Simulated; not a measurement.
# LiPb: the cost of one run

Computed with an electronic-structure code (DFT PBE, scalar-relativistic, plane waves, PAW, unless a step's input says otherwise).

1 further run of the same task is left out (for a known fault of the program).

## (1) The starting structure

Symmetry: Pmma, No. 51, orthorhombic system. The conventional cell has a = 5.050 Å, b = 3.573 Å, c = 5.048 Å, α = 90.00°, β = 90.00°, γ = 90.00°. Li (site symmetry mm2) is surrounded by 8 Pb at 3.09 Å. Around Pb (site symmetry mm2) lie 8 Li at 3.09 Å.

Coordinates:

```
CELL_PARAMETERS angstrom
5.05033 0.00000 0.00000
0.00000 3.57314 0.00000
0.00000 0.00000 5.04801
ATOMIC_POSITIONS crystal
Li 0.75000 0.50000 0.74919
Li 0.25000 0.50000 0.25081
Pb 0.25000 0.00000 0.75072
Pb 0.75000 0.00000 0.24928
```

The cell was relaxed beforehand at this level, from a distorted copy of a database structure. At a tolerance of 0.05 Å it has space group Pm-3m (No. 221); it has 22.77 Å³/atom, an uncorrected energy of -0.28 eV/atom over the elements.

## (2) Static run: bands, density of states and charges

input.yaml reads:

```yaml
crystal:
  lattice:
    - [5.0503298136, 0.0, 0.0]
    - [0.0, 3.573137652, 0.0]
    - [0.0, 0.0, 5.0480137659]
  atoms:
    - { symbol: Li, position: [0.75, 0.5, 0.7491892895] }
    - { symbol: Li, position: [0.25, 0.5, 0.2508107105] }
    - { symbol: Pb, position: [0.25, 0.0, 0.7507160426] }
    - { symbol: Pb, position: [0.75, 0.0, 0.2492839574] }
basis:
  ecutwfc: 420
kpoints:
  mp_grid: { grid: [10, 14, 10] }
  band_path:
    path:
      - [[0.0, 0.0, 0.0], [0.5, 0.0, 0.0], [0.5, 0.5, 0.0], [0.0, 0.5, 0.0], [0.0, 0.0, 0.0], [0.0, 0.0, 0.5], [0.5, 0.0, 0.5], [0.5, 0.5, 0.5], [0.0, 0.5, 0.5], [0.0, 0.0, 0.5]]
      - [[0.5, 0.0, 0.0], [0.5, 0.0, 0.5]]
      - [[0.0, 0.5, 0.0], [0.0, 0.5, 0.5]]
      - [[0.5, 0.5, 0.0], [0.5, 0.5, 0.5]]
    npoints: 14
hamiltonian:
  xc: pbe
scf:
  occupations: { method: gaussian, width: 0.1 }
  n_extra_bands: 10
output:
  forces: true
  stress: true
  eigenvalues: true
  populations: true
  dos: { projected: true, de: 0.02, nscf_kmesh: { grid: [12, 17, 12] } }
  bader: true
  write_density: true
  write_potential: true
  elf: true
  volumetric_format: npy
```

The run is started by

```bash
$ dft run input.yaml --threads 1 --pin off --max-ram 2560MiB --backend cpu --events-out ev --progress --plain --runs-dir out
```

Q: Estimate wall time and peak memory on 1 thread of Arm Neoverse V1, shared host.

About 1.8 min, with a peak of 0.92 GiB.
